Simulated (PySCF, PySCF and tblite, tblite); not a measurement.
# C5H11NO: conformers and averaged spectra, part 3 of 4

PySCF and tblite. Atoms count from 0. Earlier steps stand in the parts before.

## Step 15: Single-point energy, conformer 4: PBE0/def2-TZVP in chloroform

What the job is given:

```
{"job": {"xc": "PBE0", "basis": "def2-TZVP", "solvent": "chloroform", "kind": "sp"}, "charge": 0, "multiplicity": 1}
C     -2.921672     0.212005    -0.331053
C     -1.471414     0.592136    -0.084711
C     -0.603393    -0.611073     0.263325
N      0.777239    -0.275501     0.503561
C      1.766799    -0.565916    -0.388355
C      3.151758    -0.127501     0.035370
O      1.563185    -1.164514    -1.425732
H     -3.368608    -0.266216     0.555770
H     -3.009945    -0.498950    -1.168042
H     -3.533885     1.092451    -0.576236
H     -1.046520     1.080412    -0.977475
H     -1.411173     1.334759     0.731269
H     -1.018035    -1.133384     1.143953
H     -0.601224    -1.327473    -0.571600
H      1.010249     0.260699     1.327866
H      3.776048    -0.023930    -0.860267
H      3.145550     0.819969     0.595278
H      3.599653    -0.903146     0.677178
```

The log of the run:

```text
coarse grid: 14400 points
cycle   1  E = -326.7728002493  dE =  7.728e-01  |g| = 8.564e-01  |ddm| = 2.939e+00
cycle   2  E = -326.4168437374  dE =  3.560e-01  |g| = 1.610e+00  |ddm| = 2.967e+00
cycle   3  E = -326.9098362402  dE = -4.930e-01  |g| = 2.002e-01  |ddm| = 2.432e+00
cycle   4  E = -326.9179625368  dE = -8.126e-03  |g| = 6.380e-02  |ddm| = 1.664e-01
cycle   5  E = -326.9187396226  dE = -7.771e-04  |g| = 1.956e-02  |ddm| = 4.693e-02
cycle   6  E = -326.9188202346  dE = -8.061e-05  |g| = 4.166e-03  |ddm| = 1.327e-02
cycle   7  E = -326.9188236145  dE = -3.380e-06  |g| = 9.780e-04  |ddm| = 3.228e-03
final grid: 137336 points
cycle   8  E = -326.9036829806  dE = -7.440e-05  |g| = 1.145e-02  |ddm| = 7.101e-02
cycle   9  E = -326.9036399616  dE =  4.302e-05  |g| = 1.888e-02  |ddm| = 1.966e-02
cycle  10  E = -326.9037088955  dE = -6.893e-05  |g| = 2.695e-03  |ddm| = 1.408e-02
cycle  11  E = -326.9037103280  dE = -1.433e-06  |g| = 2.443e-04  |ddm| = 2.200e-03
cycle  12  E = -326.9037103400  dE = -1.193e-08  |g| = 1.193e-04  |ddm| = 2.719e-04
cycle  13  E = -326.9037103431  dE = -3.110e-09  |g| = 2.365e-05  |ddm| = 1.233e-04
cycle  14  E = -326.9037103432  dE = -1.060e-10  |g| = 8.152e-06  |ddm| = 1.993e-05
converged SCF energy = -326.9037103432
```

Run time: 21 s. Hardware: 1 thread of Arm Neoverse V1, shared host; peak memory 1.1 GiB.

This run: HOMO -7.25 eV, LUMO 0.81 eV; dipole 4.69 D.

## Step 16: Couplings, conformer 1: B3LYP/pcSseg-1+pcJ-1

What the job is given:

```
{"job": {"xc": "B3LYP", "basis": {"default": "pcSseg-1", "H": "pcJ-1"}, "nuclei": ["H", "F", "P", "Si", "B"], "kind": "j"}, "charge": 0, "multiplicity": 1}
C     -1.772553     0.796875     0.582829
C     -1.739816    -0.704869     0.351944
C     -0.665828    -1.146526    -0.637505
N      0.674134    -0.796245    -0.233910
C      1.378518     0.205380    -0.832077
C      2.765135     0.438709    -0.273572
O      0.943559     0.851203    -1.765761
H     -1.924944     1.341805    -0.361262
H     -0.823054     1.153312     1.011618
H     -2.578465     1.078940     1.276838
H     -1.591783    -1.231055     1.312699
H     -2.714264    -1.052281    -0.031542
H     -0.727578    -2.235842    -0.801171
H     -0.822460    -0.655486    -1.609589
H      1.080760    -1.266558     0.562793
H      2.933108    -0.028538     0.708027
H      3.505338     0.041856    -0.985778
H      2.931813     1.521752    -0.196590
```

The log of the run:

```text
coarse grid: 14400 points
cycle   1  E = -326.8989121837  dE =  7.583e-01  |g| = 9.424e-01  |ddm| = 3.169e+00
cycle   2  E = -326.2172828484  dE =  6.816e-01  |g| = 2.044e+00  |ddm| = 3.028e+00
cycle   3  E = -327.0610968005  dE = -8.438e-01  |g| = 2.960e-01  |ddm| = 2.500e+00
cycle   4  E = -327.0789828105  dE = -1.789e-02  |g| = 1.075e-01  |ddm| = 2.916e-01
cycle   5  E = -327.0812461649  dE = -2.263e-03  |g| = 3.111e-02  |ddm| = 8.155e-02
cycle   6  E = -327.0814447230  dE = -1.986e-04  |g| = 8.434e-03  |ddm| = 2.435e-02
cycle   7  E = -327.0814597929  dE = -1.507e-05  |g| = 1.645e-03  |ddm| = 6.787e-03
cycle   8  E = -327.0814603153  dE = -5.224e-07  |g| = 5.643e-04  |ddm| = 1.836e-03
final grid: 137336 points
cycle   9  E = -327.1462561493  dE = -4.814e-05  |g| = 7.239e-03  |ddm| = 2.543e-02
cycle  10  E = -327.1462378744  dE =  1.827e-05  |g| = 1.182e-02  |ddm| = 1.328e-02
cycle  11  E = -327.1462670503  dE = -2.918e-05  |g| = 2.634e-03  |ddm| = 9.663e-03
cycle  12  E = -327.1462683767  dE = -1.326e-06  |g| = 2.053e-04  |ddm| = 2.117e-03
cycle  13  E = -327.1462683832  dE = -6.485e-09  |g| = 1.236e-04  |ddm| = 2.565e-04
cycle  14  E = -327.1462683864  dE = -3.224e-09  |g| = 3.102e-05  |ddm| = 9.982e-05
cycle  15  E = -327.1462683866  dE = -1.945e-10  |g| = 7.905e-06  |ddm| = 2.665e-05
converged SCF energy = -327.1462683866

Indirect spin-spin couplings (Hz)
  i      j    bonds     total        FC       PSO       DSO        SD
  7 H    8 H    2    -14.739   -14.670     2.036    -2.105         -
  7 H    9 H    2    -13.966   -13.821     2.358    -2.502         -
  7 H   10 H    3     16.417    16.820     2.325    -2.728         -
  7 H   11 H    3      3.835     3.970     0.413    -0.547         -
  7 H   12 H    4     -0.488    -0.262     1.228    -1.454         -
  7 H   14 H    5     -0.233     0.006     1.173    -1.412         -
  8 H    9 H    2    -14.242   -14.137     2.266    -2.371         -
  8 H   10 H    3      4.562     4.661     0.257    -0.356         -
  8 H   11 H    3     16.741    17.144     2.311    -2.715         -
  8 H   12 H    4     -0.849    -0.587     1.364    -1.626         -
  8 H   13 H    4     -0.368    -0.239     0.341    -0.470         -
  9 H   10 H    3      3.326     3.449     0.350    -0.473         -
  9 H   11 H    3      4.278     4.406     0.357    -0.485         -
  9 H   12 H    4      1.426     1.631     1.442    -1.647         -
  9 H   13 H    4     -0.515    -0.317     1.160    -1.358         -
  9 H   14 H    5     -0.174     0.002     0.869    -1.045         -
  9 H   16 H    7     -0.153    -0.004     0.797    -0.945         -
 10 H   11 H    2    -15.560   -15.561     1.932    -1.932         -
 10 H   12 H    3      4.078     4.134     0.211    -0.267         -
 10 H   13 H    3     15.176    15.554     2.233    -2.610         -
 10 H   16 H    6     -0.195    -0.057     0.688    -0.825         -
 10 H   17 H    6     -0.172    -0.050     0.528    -0.650         -
 11 H   12 H    3      2.679     2.704     0.067    -0.092         -
 11 H   13 H    3      3.454     3.482     0.141    -0.169         -
 11 H   14 H    4     -0.579    -0.340     1.402    -1.641         -
 11 H   16 H    6     -0.212    -0.056     0.841    -0.997         -
 12 H   13 H    2    -15.803   -15.755     1.701    -1.749         -
 12 H   14 H    3      2.752     2.872     0.511    -0.631         -
 12 H   16 H    5      1.175     1.312     0.627    -0.764         -
 12 H   17 H    5     -0.215    -0.001     1.136    -1.350         -
 13 H   14 H    3     12.740    13.130     3.087    -3.477         -
 13 H   15 H    5     -0.259    -0.040     1.055    -1.274         -
 13 H   17 H    5     -0.212    -0.006     0.900    -1.106         -
 14 H   15 H    4      0.217    -0.127    -2.134     2.479         -
 14 H   16 H    4     -0.591    -0.447     0.538    -0.682         -
 14 H   17 H    4     -0.313    -0.079     1.116    -1.350         -
 15 H   16 H    2    -14.585   -14.492     2.391    -2.484         -
 15 H   17 H    2    -12.325   -12.197     2.412    -2.539         -
 16 H   17 H    2    -19.081   -19.010     2.328    -2.399         -
```

Wall time 37 s (1 thread of Arm Neoverse V1, shared host); peak memory 0.98 GiB.

This run: HOMO -6.92 eV, LUMO 0.53 eV; dipole 3.63 D.

## Step 17: Couplings, conformer 2: B3LYP/pcSseg-1+pcJ-1

What the job is given:

```
{"job": {"xc": "B3LYP", "basis": {"default": "pcSseg-1", "H": "pcJ-1"}, "nuclei": ["H", "F", "P", "Si", "B"], "kind": "j"}, "charge": 0, "multiplicity": 1}
C     -2.769171     0.742524    -0.288095
C     -1.321521     0.546756     0.129847
C     -0.703982    -0.711491    -0.470256
N      0.674090    -0.919588    -0.098415
C      1.697222    -0.369257    -0.812512
C      3.077285    -0.621089    -0.243659
O      1.511076     0.259629    -1.835513
H     -2.859326     0.824520    -1.383060
H     -3.195659     1.657850     0.148592
H     -3.400006    -0.102933     0.032125
H     -0.713123     1.409056    -0.189237
H     -1.246291     0.499407     1.230572
H     -1.288256    -1.601176    -0.180729
H     -0.731862    -0.642693    -1.568556
H      0.879388    -1.353782     0.791630
H      3.815964    -0.130979    -0.887715
H      3.163659    -0.219607     0.778632
H      3.290545    -1.700495    -0.201819
```

The log of the run:

```text
coarse grid: 14400 points
cycle   1  E = -326.9003227244  dE =  7.534e-01  |g| = 9.395e-01  |ddm| = 3.178e+00
cycle   2  E = -326.2129486746  dE =  6.874e-01  |g| = 2.045e+00  |ddm| = 3.153e+00
cycle   3  E = -327.0620296733  dE = -8.491e-01  |g| = 2.923e-01  |ddm| = 2.625e+00
cycle   4  E = -327.0796237425  dE = -1.759e-02  |g| = 1.044e-01  |ddm| = 2.881e-01
cycle   5  E = -327.0817631789  dE = -2.139e-03  |g| = 2.928e-02  |ddm| = 7.611e-02
cycle   6  E = -327.0819375632  dE = -1.744e-04  |g| = 8.210e-03  |ddm| = 2.303e-02
cycle   7  E = -327.0819518382  dE = -1.428e-05  |g| = 1.644e-03  |ddm| = 6.791e-03
cycle   8  E = -327.0819523709  dE = -5.327e-07  |g| = 5.750e-04  |ddm| = 1.962e-03
final grid: 137336 points
cycle   9  E = -327.1462098470  dE = -4.428e-05  |g| = 6.885e-03  |ddm| = 2.167e-02
cycle  10  E = -327.1461949063  dE =  1.494e-05  |g| = 1.090e-02  |ddm| = 1.272e-02
cycle  11  E = -327.1462198690  dE = -2.496e-05  |g| = 2.552e-03  |ddm| = 9.122e-03
cycle  12  E = -327.1462211121  dE = -1.243e-06  |g| = 1.622e-04  |ddm| = 2.071e-03
cycle  13  E = -327.1462211158  dE = -3.678e-09  |g| = 1.111e-04  |ddm| = 2.446e-04
cycle  14  E = -327.1462211187  dE = -2.984e-09  |g| = 1.619e-05  |ddm| = 1.051e-04
cycle  15  E = -327.1462211188  dE = -5.355e-11  |g| = 5.539e-06  |ddm| = 1.551e-05
converged SCF energy = -327.1462211188

Indirect spin-spin couplings (Hz)
  i      j    bonds     total        FC       PSO       DSO        SD
  7 H    8 H    2    -14.747   -14.596     2.415    -2.566         -
  7 H    9 H    2    -13.718   -13.590     2.341    -2.469         -
  7 H   10 H    3      4.314     4.419     0.326    -0.431         -
  7 H   11 H    3     16.434    16.841     2.371    -2.778         -
  7 H   12 H    4     -0.304    -0.203     0.329    -0.430         -
  8 H    9 H    2    -14.490   -14.345     2.431    -2.575         -
  8 H   10 H    3      3.907     4.026     0.338    -0.458         -
  8 H   11 H    3      3.894     4.021     0.362    -0.489         -
  8 H   12 H    4     -0.687    -0.472     1.242    -1.458         -
  8 H   13 H    4     -0.637    -0.440     1.170    -1.366         -
  9 H   10 H    3     16.688    17.088     2.346    -2.745         -
  9 H   11 H    3      4.113     4.240     0.426    -0.554         -
  9 H   13 H    4     -0.327    -0.234     0.325    -0.418         -
 10 H   11 H    2    -13.963   -13.979     1.821    -1.805         -
 10 H   12 H    3     13.654    14.048     2.282    -2.677         -
 10 H   13 H    3      5.282     5.288    -0.022     0.016         -
 10 H   14 H    4     -0.372    -0.153     0.974    -1.193         -
 10 H   17 H    6     -0.183    -0.039     0.699    -0.843         -
 11 H   12 H    3      4.643     4.711     0.321    -0.389         -
 11 H   13 H    3     14.112    14.493     2.248    -2.628         -
 11 H   17 H    6     -0.159    -0.057     0.515    -0.617         -
 12 H   13 H    2    -15.381   -15.341     1.665    -1.706         -
 12 H   14 H    3      4.744     4.783     0.193    -0.231         -
 12 H   15 H    5     -0.168     0.039     1.114    -1.321         -
 12 H   16 H    5      0.160     0.307     0.830    -0.977         -
 13 H   14 H    3     10.906    11.298     2.967    -3.359         -
 13 H   15 H    5     -0.309    -0.113     0.870    -1.065         -
 14 H   15 H    4      0.300     0.583     1.510    -1.792         -
 14 H   17 H    4     -0.352    -0.436    -0.778     0.862         -
 15 H   16 H    2    -14.264   -14.127     2.425    -2.563         -
 15 H   17 H    2    -14.386   -14.247     2.440    -2.579         -
 16 H   17 H    2    -17.520   -17.467     2.374    -2.427         -
```

Wall time 37 s (1 thread of Arm Neoverse V1, shared host); peak memory 0.99 GiB.

In short: HOMO -6.88 eV, LUMO 0.54 eV; dipole 3.68 D.

## Step 18: Couplings, conformer 3: B3LYP/pcSseg-1+pcJ-1

What the job is given:

```
{"job": {"xc": "B3LYP", "basis": {"default": "pcSseg-1", "H": "pcJ-1"}, "nuclei": ["H", "F", "P", "Si", "B"], "kind": "j"}, "charge": 0, "multiplicity": 1}
C     -2.152702     0.642568     0.445209
C     -1.579396    -0.326722    -0.574728
C     -0.542621    -1.285045     0.003859
N      0.620544    -0.623802     0.550783
C      1.664092    -0.249792    -0.242378
C      2.807788     0.426714     0.482356
O      1.681063    -0.471470    -1.437541
H     -2.878309     1.330393    -0.013069
H     -1.359115     1.258907     0.896331
H     -2.669364     0.112031     1.262219
H     -2.388565    -0.927112    -1.024172
H     -1.105124     0.223157    -1.403886
H     -0.991432    -1.902795     0.799400
H     -0.191653    -1.963293    -0.788202
H      0.639125    -0.385440     1.532321
H      3.485731     0.861048    -0.261757
H      2.453046     1.215818     1.162775
H      3.365533    -0.311429     1.080404
```

The log of the run:

```text
coarse grid: 14400 points
cycle   1  E = -326.8986827989  dE =  7.523e-01  |g| = 9.395e-01  |ddm| = 3.172e+00
cycle   2  E = -326.2219961715  dE =  6.767e-01  |g| = 2.033e+00  |ddm| = 3.092e+00
cycle   3  E = -327.0602449769  dE = -8.382e-01  |g| = 2.961e-01  |ddm| = 2.566e+00
cycle   4  E = -327.0781550589  dE = -1.791e-02  |g| = 1.073e-01  |ddm| = 2.940e-01
cycle   5  E = -327.0804185570  dE = -2.263e-03  |g| = 3.062e-02  |ddm| = 8.142e-02
cycle   6  E = -327.0806093040  dE = -1.907e-04  |g| = 8.491e-03  |ddm| = 2.430e-02
cycle   7  E = -327.0806244505  dE = -1.515e-05  |g| = 1.686e-03  |ddm| = 6.667e-03
cycle   8  E = -327.0806250114  dE = -5.609e-07  |g| = 5.881e-04  |ddm| = 2.038e-03
final grid: 137336 points
cycle   9  E = -327.1461354920  dE = -4.476e-05  |g| = 6.979e-03  |ddm| = 2.335e-02
cycle  10  E = -327.1461199961  dE =  1.550e-05  |g| = 1.105e-02  |ddm| = 1.268e-02
cycle  11  E = -327.1461455944  dE = -2.560e-05  |g| = 2.589e-03  |ddm| = 9.218e-03
cycle  12  E = -327.1461468814  dE = -1.287e-06  |g| = 2.000e-04  |ddm| = 2.149e-03
cycle  13  E = -327.1461468878  dE = -6.431e-09  |g| = 1.183e-04  |ddm| = 2.707e-04
cycle  14  E = -327.1461468909  dE = -3.079e-09  |g| = 2.907e-05  |ddm| = 1.023e-04
cycle  15  E = -327.1461468911  dE = -1.713e-10  |g| = 8.054e-06  |ddm| = 2.512e-05
converged SCF energy = -327.1461468911

Indirect spin-spin couplings (Hz)
  i      j    bonds     total        FC       PSO       DSO        SD
  7 H    8 H    2    -14.834   -14.719     2.286    -2.401         -
  7 H    9 H    2    -14.459   -14.319     2.376    -2.516         -
  7 H   10 H    3      3.770     3.909     0.418    -0.557         -
  7 H   11 H    3      3.849     3.955     0.284    -0.390         -
  7 H   12 H    4     -0.547    -0.329     1.256    -1.473         -
  7 H   13 H    4      1.592     1.791     1.408    -1.607         -
  8 H    9 H    2    -13.207   -13.110     2.228    -2.325         -
  8 H   10 H    3     16.827    17.235     2.341    -2.749         -
  8 H   11 H    3      4.061     4.157     0.263    -0.359         -
  8 H   12 H    4     -0.344    -0.207     0.411    -0.549         -
  8 H   13 H    4     -0.790    -0.532     1.333    -1.591         -
  8 H   14 H    5      0.459     0.195    -1.468     1.732         -
  8 H   16 H    7      0.153     0.000    -0.894     1.046         -
  9 H   10 H    3      4.254     4.380     0.405    -0.532         -
  9 H   11 H    3     16.630    17.029     2.317    -2.716         -
  9 H   13 H    4     -0.478    -0.257     1.210    -1.431         -
 10 H   11 H    2    -15.721   -15.717     1.876    -1.880         -
 10 H   12 H    3      2.756     2.804     0.240    -0.289         -
 10 H   13 H    3      3.113     3.112    -0.016     0.017         -
 10 H   16 H    6     -0.159    -0.010     0.775    -0.923         -
 11 H   12 H    3     13.797    14.192     2.267    -2.662         -
 11 H   13 H    3      4.292     4.291    -0.094     0.095         -
 11 H   14 H    4     -0.459    -0.188     1.268    -1.539         -
 11 H   17 H    6     -0.204    -0.045     0.750    -0.908         -
 12 H   13 H    2    -15.466   -15.398     1.755    -1.823         -
 12 H   14 H    3      5.972     5.967    -0.042     0.047         -
 12 H   15 H    5     -0.276    -0.065     1.141    -1.352         -
 13 H   14 H    3      9.093     9.485     2.818    -3.211         -
 13 H   15 H    5     -0.272    -0.070     0.909    -1.112         -
 13 H   17 H    5      0.227     0.373     0.574    -0.720         -
 14 H   15 H    4      0.218     0.494     1.457    -1.734         -
 14 H   17 H    4     -0.474    -0.499    -0.454     0.479         -
 15 H   16 H    2    -13.155   -13.011     2.429    -2.574         -
 15 H   17 H    2    -15.820   -15.700     2.402    -2.522         -
 16 H   17 H    2    -17.244   -17.190     2.366    -2.420         -
```

It took 39 s on 1 thread of Arm Neoverse V1, shared host; peak memory 0.99 GiB.

This run: HOMO -6.90 eV, LUMO 0.47 eV; dipole 3.61 D.

## Step 19: Couplings, conformer 4: B3LYP/pcSseg-1+pcJ-1

What the job is given:

```
{"job": {"xc": "B3LYP", "basis": {"default": "pcSseg-1", "H": "pcJ-1"}, "nuclei": ["H", "F", "P", "Si", "B"], "kind": "j"}, "charge": 0, "multiplicity": 1}
C     -2.921672     0.212005    -0.331053
C     -1.471414     0.592136    -0.084711
C     -0.603393    -0.611073     0.263325
N      0.777239    -0.275501     0.503561
C      1.766799    -0.565916    -0.388355
C      3.151758    -0.127501     0.035370
O      1.563185    -1.164514    -1.425732
H     -3.368608    -0.266216     0.555770
H     -3.009945    -0.498950    -1.168042
H     -3.533885     1.092451    -0.576236
H     -1.046520     1.080412    -0.977475
H     -1.411173     1.334759     0.731269
H     -1.018035    -1.133384     1.143953
H     -0.601224    -1.327473    -0.571600
H      1.010249     0.260699     1.327866
H      3.776048    -0.023930    -0.860267
H      3.145550     0.819969     0.595278
H      3.599653    -0.903146     0.677178
```

The log of the run:

```text
coarse grid: 14400 points
cycle   1  E = -326.8997906117  dE =  7.572e-01  |g| = 9.395e-01  |ddm| = 3.174e+00
cycle   2  E = -326.2202733108  dE =  6.795e-01  |g| = 2.039e+00  |ddm| = 3.079e+00
cycle   3  E = -327.0611300362  dE = -8.409e-01  |g| = 2.931e-01  |ddm| = 2.549e+00
cycle   4  E = -327.0788770235  dE = -1.775e-02  |g| = 1.027e-01  |ddm| = 2.856e-01
cycle   5  E = -327.0809344653  dE = -2.057e-03  |g| = 3.003e-02  |ddm| = 7.588e-02
cycle   6  E = -327.0811206412  dE = -1.862e-04  |g| = 7.882e-03  |ddm| = 2.346e-02
cycle   7  E = -327.0811336831  dE = -1.304e-05  |g| = 1.649e-03  |ddm| = 6.331e-03
cycle   8  E = -327.0811342329  dE = -5.498e-07  |g| = 5.489e-04  |ddm| = 1.920e-03
final grid: 137336 points
cycle   9  E = -327.1464599469  dE = -4.801e-05  |g| = 6.768e-03  |ddm| = 2.471e-02
cycle  10  E = -327.1464459837  dE =  1.396e-05  |g| = 1.060e-02  |ddm| = 1.228e-02
cycle  11  E = -327.1464694784  dE = -2.349e-05  |g| = 2.569e-03  |ddm| = 8.740e-03
cycle  12  E = -327.1464707378  dE = -1.259e-06  |g| = 1.524e-04  |ddm| = 2.084e-03
cycle  13  E = -327.1464707405  dE = -2.684e-09  |g| = 1.177e-04  |ddm| = 2.268e-04
cycle  14  E = -327.1464707437  dE = -3.255e-09  |g| = 1.739e-05  |ddm| = 9.784e-05
cycle  15  E = -327.1464707438  dE = -5.127e-11  |g| = 8.230e-06  |ddm| = 1.721e-05
converged SCF energy = -327.1464707438

Indirect spin-spin couplings (Hz)
  i      j    bonds     total        FC       PSO       DSO        SD
  7 H    8 H    2    -13.824   -13.693     2.344    -2.475         -
  7 H    9 H    2    -14.548   -14.401     2.435    -2.581         -
  7 H   10 H    3     16.617    17.025     2.367    -2.775         -
  7 H   11 H    3      4.056     4.183     0.435    -0.562         -
  7 H   13 H    4     -0.338    -0.244     0.331    -0.425         -
  8 H    9 H    2    -14.622   -14.466     2.429    -2.585         -
  8 H   10 H    3      4.376     4.495     0.362    -0.480         -
  8 H   11 H    3     16.434    16.843     2.380    -2.788         -
  8 H   12 H    4     -0.300    -0.205     0.316    -0.412         -
  9 H   10 H    3      3.761     3.892     0.370    -0.501         -
  9 H   11 H    3      4.030     4.152     0.353    -0.476         -
  9 H   12 H    4     -0.675    -0.462     1.240    -1.453         -
  9 H   13 H    4     -0.614    -0.418     1.168    -1.364         -
  9 H   14 H    5     -0.172    -0.039     0.803    -0.937         -
 10 H   11 H    2    -14.071   -14.083     1.847    -1.835         -
 10 H   12 H    3     13.572    13.962     2.306    -2.696         -
 10 H   13 H    3      5.360     5.363     0.013    -0.016         -
 10 H   14 H    4     -0.300    -0.137     0.639    -0.801         -
 10 H   17 H    6     -0.190    -0.052     0.695    -0.834         -
 11 H   12 H    3      4.629     4.703     0.335    -0.409         -
 11 H   13 H    3     14.745    15.125     2.239    -2.619         -
 11 H   17 H    6     -0.178    -0.068     0.567    -0.677         -
 12 H   13 H    2    -15.482   -15.456     1.630    -1.655         -
 12 H   14 H    3      2.695     2.809     0.514    -0.628         -
 12 H   15 H    5     -0.386    -0.177     1.112    -1.321         -
 12 H   16 H    5      0.238     0.377     0.770    -0.908         -
 12 H   17 H    5      0.935     1.048     0.503    -0.616         -
 13 H   14 H    3     12.711    13.099     3.107    -3.495         -
 13 H   15 H    5     -0.284    -0.082     0.893    -1.095         -
 13 H   16 H    5     -0.193     0.024     1.041    -1.258         -
 14 H   17 H    4     -0.584    -0.535    -0.029    -0.020         -
 15 H   16 H    2    -12.345   -12.196     2.448    -2.596         -
 15 H   17 H    2    -17.314   -17.212     2.378    -2.480         -
 16 H   17 H    2    -16.394   -16.326     2.382    -2.450         -
```

It took 41 s on 1 thread of Arm Neoverse V1, shared host; peak memory 1.2 GiB.

In short: HOMO -6.92 eV, LUMO 0.58 eV; dipole 3.70 D.

(Continued in part 4 of 4.)
